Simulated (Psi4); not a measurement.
# HF/3-21G run of GaH2ClO (SMILES [OH][GaH][Cl])

Aim: the vertical singlet–triplet gap of GaH2ClO at HF/3-21G, from 2 runs. 

Program for the calculation: Psi4 1.11.

1 further run of the same task is left out (set aside as unsound or not needed). Runs told in other sessions of the task aren't counted.

## 1. The molecule

GaH2ClO: 5 atoms, total charge 0, spin state singlet. As SMILES, `[OH][GaH][Cl]`. Geometry: relaxed at PBE0-D4/def2-TZVP. This is one conformer, not always the lowest.

Bond lengths: O1–Ga2 1.772 Å, Ga2–Cl3 2.145 Å, O1–H4 0.960 Å, Ga2–H5 1.541 Å. Angles: O1–Ga2–Cl3 115.0°, O1–Ga2–H5 122.5°, Cl3–Ga2–H5 122.5°, Ga2–O1–H4 113.5°.

## 2. The energy at HF/3-21G

Input file input.json:

```json
{
 "schema_name": "qcschema_input",
 "schema_version": 1,
 "molecule": {
  "schema_name": "qcschema_molecule",
  "schema_version": 2,
  "symbols": ["O", "Ga", "Cl", "H", "H"],
  "geometry": [-2.17772039, 0.97509868, -0.93900491, 0.88817128, 0.39325201, 0.27627796, 1.75272098, -3.50846552, 0.9535558, -3.160189, -0.53252482, -1.17597657, 2.79150343, 2.53336684, 0.80672408],
  "molecular_charge": 0,
  "molecular_multiplicity": 1,
  "fix_symmetry": "c1",
  "fix_com": true,
  "fix_orientation": true
 },
 "driver": "energy",
 "model": {
  "method": "hf",
  "basis": "3-21G"
 },
 "keywords": {
  "reference": "rhf",
  "puream": true,
  "e_convergence": 1e-09,
  "d_convergence": 1e-08,
  "scf_type": "pk",
  "scf_properties": ["MULLIKEN_CHARGES", "QUADRUPOLE", "LOWDIN_CHARGES"]
 }
}
```

Launch:

```sh
$ psi4 --qcschema input.json -n 1 --memory 2200MB
```

stdout:

```text
[...]
  Running in c1 symmetry.
[...]
  Nuclear repulsion =  255.054728156434294
[...]
  Multiplicity = 1
[...]
  Nalpha       = 29
  Nbeta        = 29
[...]
    Number of basis functions: 48
[...]
   @RHF iter   1: -2446.47356722775294   -4.36003e+00   1.53958e-02 ADIIS/DIIS
[...]
   @RHF iter  11: -2446.84314385347307   -5.91172e-12   5.19055e-09 DIIS
[...]
    Orbital Energies [Eh]
    ---------------------
    Doubly Occupied:
       1A   -376.499928     2A   -104.091726     3A    -48.029730
       4A    -42.289792     5A    -42.288236     6A    -42.287117
       7A    -20.445470     8A    -10.486080     9A     -7.949122
      10A     -7.945997    11A     -7.945822    12A     -6.414738
      13A     -4.491010    14A     -4.489685    15A     -4.486089
      16A     -1.320064    17A     -1.180049    18A     -1.172867
      19A     -1.169389    20A     -1.168931    21A     -1.156377
      22A     -1.074882    23A     -0.668894    24A     -0.578923
      25A     -0.515180    26A     -0.496384    27A     -0.471711
      28A     -0.464197    29A     -0.452793
[...]
  @RHF Final Energy: -2446.84314385347307
   => Energetics <=
    Nuclear Repulsion Energy =            255.0547281564342939
    One-Electron Energy =               -3919.7333751658015899
    Two-Electron Energy =                1217.8355031558944574
    Total Energy =                      -2446.8431438534730660
[...]
 Multipole Moments:
 ------------------------------------------------------------------------------------
     Multipole            Electronic (a.u.)      Nuclear  (a.u.)        Total (a.u.)
 ------------------------------------------------------------------------------------
 L = 1.  Multiply by 2.5417464519 to convert [e a0] to [Debye]
 Dipole X            :        -39.6294946           39.5391176           -0.0903769
 Dipole Y            :         38.0819873          -37.6514701            0.4305172
 Dipole Z            :        -16.9662108           16.8937736           -0.0724372
 Magnitude           :                                                    0.4458253
 L = 2.  Multiply by 1.3450342976 to convert [e a0^2] to [Debye ang]
 Quadrupole XX       :       -159.7371900          132.3978338          -27.3393562
 Quadrupole XY       :        106.4373832         -101.9447667            4.4926166
[...]
  Mulliken Charges: (a.u.)
   Center  Symbol    Alpha    Beta     Spin     Total
       1     O     4.41086  4.41086  0.00000 -0.82171
       2    GA    14.94325 14.94325  0.00000  1.11349
       3    CL     8.76278  8.76278  0.00000 -0.52556
       4     H     0.30072  0.30072  0.00000  0.39855
       5     H     0.58238  0.58238  0.00000 -0.16477
   Total alpha = 29.00000, Total beta = 29.00000, Total charge = -0.00000
  Lowdin Charges: (a.u.)
   Center  Symbol    Alpha    Beta     Spin     Total
       1     O     4.28015  4.28015  0.00000 -0.56029
[...]
```

The result, in JSON:

```text
{
 "driver": "energy",
 "model": {
  "method": "hf",
  "basis": "3-21G"
 },
 "success": true,
 "return_result": -2446.843143853473,
 "properties": {
  "calcinfo_nbasis": 48,
  "calcinfo_nmo": 48,
  "calcinfo_nalpha": 29,
  "calcinfo_nbeta": 29,
  "calcinfo_natom": 5,
  "nuclear_repulsion_energy": 255.0547281564343,
  "return_energy": -2446.843143853473,
  "scf_one_electron_energy": -3919.7333751658016,
  "scf_two_electron_energy": 1217.8355031558945,
  "scf_dipole_moment": [-0.0903769034873747, 0.43051719441293557, -0.07243716918977228],
  "scf_total_energy": -2446.843143853473,
  "scf_iterations": 11
 }
}
```

Wall time 1.4 s (1 thread of Intel Xeon 6975P-C (Granite Rapids), shared host); peak memory 0.2 GiB.

## 3. The triplet: energy and forces at UHF/3-21G

Input file input.dat:

```
memory 2.2 GB

molecule {
  0 3
  O     -1.152400     0.516000    -0.496900
  Ga     0.470000     0.208100     0.146200
  Cl     0.927500    -1.856600     0.504600
  H     -1.672300    -0.281800    -0.622300
  H      1.477200     1.340600     0.426900
  symmetry c1
  no_reorient
  no_com
}

set {
  reference uhf
  puream true
  e_convergence 1e-09
  d_convergence 1e-08
  scf_type pk
  maxiter 100
}

e_tot, wfn = gradient('hf/3-21G', return_wfn=True)
oeprop(wfn, 'LOWDIN_CHARGES', 'QUADRUPOLE', 'MULLIKEN_CHARGES', title='HF')
```

Launch:

```sh
$ psi4 -n 1 input.dat output.dat
```

output.dat, cut to the lines that bear on the results:

```text
[...]
  Running in c1 symmetry.
[...]
  Nuclear repulsion =  255.054728086578365
[...]
  Multiplicity = 3
[...]
  Nalpha       = 30
  Nbeta        = 28
[...]
    Number of basis functions: 48
[...]
   @UHF iter   1: -2446.01878761816215   -3.90525e+00   1.78613e-02 ADIIS/DIIS
[...]
   @UHF iter  32: -2446.58462061681621   -3.81988e-10   5.37399e-09 DIIS
[...]
   @S^2 Observed:                2.015481272E+00
[...]
  @UHF Final Energy: -2446.58462061681621
   => Energetics <=
    Nuclear Repulsion Energy =            255.0547280865783648
    One-Electron Energy =               -3918.7541973389238592
    Two-Electron Energy =                1217.1148486355291425
    Total Energy =                      -2446.5846206168162098
  UHF NO Occupations:
  HONO-2 :   28  A 1.9930409
  HONO-1 :   29  A 1.0000000
  HONO-0 :   30  A 1.0000000
  LUNO+0 :   31  A 0.0069591
  LUNO+1 :   32  A 0.0002159
[...]
  -Total Gradient:
     Atom            X                  Y                   Z
    ------   -----------------  -----------------  -----------------
       1       -0.009127230809     0.019486120771    -0.005036978338
       2        0.021203608362    -0.116244019891     0.018072113344
       3       -0.021336806583     0.089828612039    -0.016023786033
       4        0.016883859536    -0.002501180365     0.006586394532
       5       -0.007623430417     0.009430467494    -0.003597743470
[...]
 Multipole Moments:
 ------------------------------------------------------------------------------------
     Multipole            Electronic (a.u.)      Nuclear  (a.u.)        Total (a.u.)
 ------------------------------------------------------------------------------------
 L = 1.  Multiply by 2.5417464519 to convert [e a0] to [Debye]
 Dipole X            :        -39.0243382           39.5391177            0.5147795
 Dipole Y            :         35.4412251          -37.6514702           -2.2102451
 Dipole Z            :        -16.5063905           16.8937736            0.3873831
 Magnitude           :                                                    2.3022265
 L = 2.  Multiply by 1.3450342976 to convert [e a0^2] to [Debye ang]
 Quadrupole XX       :       -158.7224858          132.3978337          -26.3246521
 Quadrupole XY       :        102.4454077         -101.9447669            0.5006408
[...]
  Mulliken Charges: (a.u.)
   Center  Symbol    Alpha    Beta     Spin     Total
[...]
```

Run time: 1.7 s. Hardware: 1 thread of Intel Xeon 6975P-C (Granite Rapids), shared host; peak memory 0.2 GiB.

## 4. Results

At HF/3-21G:

```
                                        quantity           value
                           singlet: total energy  -2446.84314 Eh
                          singlet: dipole moment          1.13 D
                            singlet: HOMO energy       -12.32 eV
                            singlet: LUMO energy         1.58 eV
                          singlet: HOMO–LUMO gap        13.90 eV
                           triplet: total energy  -2446.58462 Eh
                          triplet: dipole moment          5.85 D
     triplet: HOMO energy (highest over α and β)        -4.35 eV
                                   triplet: ⟨S²⟩           2.015
               triplet: largest force on an atom      6.147 eV/Å
vertical energy of the triplet above the singlet        7.035 eV
```

**Reading.** At this shape the triplet lies 7.03 eV (679 kJ/mol) above the singlet. Mulliken charges (triplet) run from -0.78 on O1 to +0.36 on H4; they depend strongly on the basis.
